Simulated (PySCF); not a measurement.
# C₇H₅F₂+: a tour of settings, part 2 of 2

PySCF 2.14.0. Atoms count from 0. Earlier steps stand in the parts before.

## 6. Indirect couplings: BP86/6-31G*

What the job is given:

```
{"job": {"kind": "j", "xc": "BP86", "basis": "6-31G*", "scf": {"conv": 0.001, "max_cycle": 51}}, "charge": 1, "multiplicity": 1}
C      2.137106     0.880189    -0.805530
C      1.175110     0.680464    -0.084682
C      0.427752    -0.318131     0.893852
F      1.147213    -0.666925     1.932833
C     -0.156834     0.997758     0.660460
C     -1.281663     0.801480    -0.276296
C     -1.403500    -0.488844    -0.602477
C     -0.401526    -1.345765     0.126939
F      0.327705    -2.147681    -0.685932
H      2.974009     1.054946    -1.435273
H     -0.074001     1.852197     1.320100
H     -1.873756     1.621589    -0.641068
H     -2.102598    -0.922413    -1.295688
H     -0.895695    -1.999335     0.870595
```

With the program's defaults for keys left out, this is: BP86/6-31G* indirect spin-spin coupling, non-relativistic, gas phase.

What it wrote:

```text
final grid: 128528 points
cycle   1  E = -468.8542150127  dE =  1.761e+00  |g| = 7.577e-01  |ddm| = 3.970e+00
cycle   2  E = -468.4310553673  dE =  4.232e-01  |g| = 1.672e+00  |ddm| = 2.636e+00
cycle   3  E = -468.9548568184  dE = -5.238e-01  |g| = 1.820e-01  |ddm| = 2.020e+00
cycle   4  E = -468.9598936645  dE = -5.037e-03  |g| = 1.262e-01  |ddm| = 3.494e-01
cycle   5  E = -468.9635423075  dE = -3.649e-03  |g| = 5.445e-02  |ddm| = 1.621e-01
cycle   6  E = -468.9641772182  dE = -6.349e-04  |g| = 2.275e-02  |ddm| = 6.441e-02
converged SCF energy = -468.9641772182

Indirect spin-spin couplings (Hz)
  i      j    bonds     total        FC       PSO       DSO        SD
  0 C    3 F    3      1.969     8.574    -4.555    -0.181    -1.868
  0 C    8 F    4      1.450     3.338    -0.642     0.009    -1.256
  0 C    9 H    1    241.751   244.916    -3.628     0.463         -
  0 C   10 H    4      3.216     3.557    -0.029    -0.312         -
  0 C   11 H    5      0.428     0.575     0.078    -0.224         -
  0 C   12 H    5     -1.108    -0.971     0.116    -0.254         -
  0 C   13 H    4      7.453     7.479     0.383    -0.408         -
  1 C    3 F    2     10.581    10.298    -1.187     0.111     1.360
  1 C    8 F    3     -0.388    -0.437    -0.593     0.149     0.493
  1 C    9 H    2     35.111    33.251     2.838    -0.978         -
  1 C   10 H    3     -7.251    -7.352     0.058     0.043         -
  1 C   11 H    4      0.756     0.831     0.088    -0.163         -
  1 C   12 H    4     -1.958    -1.903     0.199    -0.254         -
  1 C   13 H    3     -2.877    -2.736     0.230    -0.371         -
  2 C    3 F    1   -318.437  -279.286   -37.447     1.215    -2.919
  2 C    8 F    2      7.309    20.329   -13.674     0.219     0.435
  2 C    9 H    3      0.946     1.148     0.087    -0.289         -
  2 C   10 H    2     -1.134    -0.615    -0.389    -0.129         -
  2 C   11 H    3      6.582     6.709     0.255    -0.382         -
  2 C   12 H    3      7.835     7.873     0.312    -0.350         -
  2 C   13 H    2      6.189     5.948    -0.080     0.321         -
  3 F    4 C    2    -10.698     8.586   -19.423    -0.105     0.244
  3 F    5 C    3     -7.959    -4.169    -3.411    -0.335    -0.043
  3 F    6 C    3      3.650     6.202    -3.561    -0.316     1.325
  3 F    7 C    2     12.099    14.270    -3.436     0.074     1.191
  3 F    8 F    3    -52.580    -0.176   -47.670    -0.359    -4.375
  3 F    9 H    4     -2.148    -4.228     0.894    -0.935     2.122
  3 F   10 H    3     -1.483     1.688    -2.783    -0.357    -0.031
  3 F   11 H    4     -0.763     0.533    -0.012    -1.547     0.263
  3 F   12 H    4      1.797     2.629     0.260    -1.560     0.468
  3 F   13 H    3      7.113     5.931     0.889     0.292     0.001
  4 C    8 F    3     -0.091     2.955    -2.802    -0.259     0.015
  4 C    9 H    4      1.015     1.144     0.247    -0.377         -
  4 C   10 H    1    185.210   184.728    -0.651     1.133         -
  4 C   11 H    2      8.181     8.543    -0.178    -0.185         -
  4 C   12 H    3      6.684     6.940     0.220    -0.476         -
  4 C   13 H    3      3.595     3.689     0.111    -0.205         -
  5 C    8 F    3      6.584     7.893    -0.325    -0.262    -0.723
  5 C    9 H    5     -1.059    -0.989     0.162    -0.232         -
  5 C   10 H    2      0.303     0.655    -0.139    -0.213         -
  5 C   11 H    1    177.684   177.180    -0.434     0.938         -
  5 C   12 H    2      1.047     2.555    -1.055    -0.453         -
  5 C   13 H    3      4.144     4.351     0.061    -0.267         -
  6 C    8 F    2      4.009    14.658    -9.956     0.051    -0.744
  6 C    9 H    5     -0.892    -0.817     0.139    -0.215         -
  6 C   10 H    3      4.598     4.862     0.225    -0.489         -
  6 C   11 H    2     -0.701     0.842    -1.083    -0.460         -
  6 C   12 H    1    178.587   178.387    -0.765     0.965         -
  6 C   13 H    2     -4.530    -4.488    -0.075     0.032         -
  7 C    8 F    1   -257.778  -285.541    13.899     1.095    12.769
  7 C   10 H    3      3.657     3.769     0.264    -0.377         -
  7 C   11 H    3      6.829     7.014     0.228    -0.412         -
  7 C   12 H    2      4.313     4.505    -0.112    -0.080         -
  7 C   13 H    1    172.406   171.613    -0.644     1.438         -
  8 F    9 H    5     -1.747    -1.815    -0.130    -0.344     0.542
  8 F   10 H    4      4.055     4.603     0.761    -1.646     0.337
  8 F   11 H    4     -1.234    -0.963     0.594    -1.406     0.542
  8 F   12 H    3      1.303     2.041    -0.587    -0.249     0.099
  8 F   13 H    2     37.568    33.982     7.653    -0.582    -3.485
  9 H   10 H    5     -3.007    -2.364     0.632    -1.275         -
  9 H   11 H    6     -0.717    -0.286     0.452    -0.884         -
  9 H   13 H    5     -4.820    -4.271     0.850    -1.399         -
 10 H   11 H    3      2.031     2.329     0.241    -0.539         -
 10 H   12 H    4      0.154     0.966     1.166    -1.979         -
 10 H   13 H    4     -0.325     0.228     0.857    -1.409         -
 11 H   12 H    3      5.804     6.475     0.268    -0.939         -
 11 H   13 H    4     -2.453    -1.750     0.977    -1.680         -
 12 H   13 H    3      2.254     2.620     0.327    -0.693         -
```

Run time: 50 s. Hardware: 1 thread, shared host.

A normal end doesn't make this result sound: the SCF threshold of 0.001 Eh is far too loose. Its HOMO lies at -11.75 eV, against -8.52 eV in step 3 (KT2/pcSseg-1), a different level, so the two don't compare directly.

## 7. Side by side: NMR shifts

Shifts (ppm) of some atoms, chosen among heavy atoms and hydrogens apart, with basis size and wall time:

```
                       run     C0     C6     C2     C5    C4   H12   H10  functions   time
KT2/pcSseg-1 in chloroform  200.1  150.0  135.2  133.7  87.4  7.29  6.98        178  2 min
             PBE0/pcSseg-1  220.5  161.1  139.0  139.1  89.9  7.57  6.76        178   97 s
```

## 8. What came out

The summary covers parts 1 to 2.

| quantity | value |
| --- | --- |
| 13C shifts against TMS (KT2/pcSseg-1, chloroform) | 200.1, 150.0, 135.2, 133.7, 97.9, 87.4, 60.9 ppm |
| 1H shifts against TMS (KT2/pcSseg-1, chloroform) | 8.70, 7.29, 7.13, 7.11, 6.98 ppm |
| shieldings of F (KT2/pcSseg-1, chloroform) | F3 256.2, F8 354.3 ppm |
| range of the shift of C0 | 200.1 to 220.5 ppm |
| property runs in this session | 5, of which 1 failed and 2 gave unsound results |

In words: Single values in the summary come from the first run of each kind that ended normally (KT2/pcSseg-1), which need not be the best level. The structure rearranged or came apart on optimisation; the results belong to the end geometry, not to the formula as drawn. Shifts at one fixed geometry are not the observed spectrum, which averages over the motion. At KT2/pcSseg-1: The widest tensor belongs to F3: span 289 ppm, with a paramagnetic part of -211 ppm. Among the atoms with a shift in every run: Across the 2 runs the shift of C0 moves most, between 200.1 (KT2/pcSseg-1 in chloroform) and 220.5 ppm (PBE0/pcSseg-1).
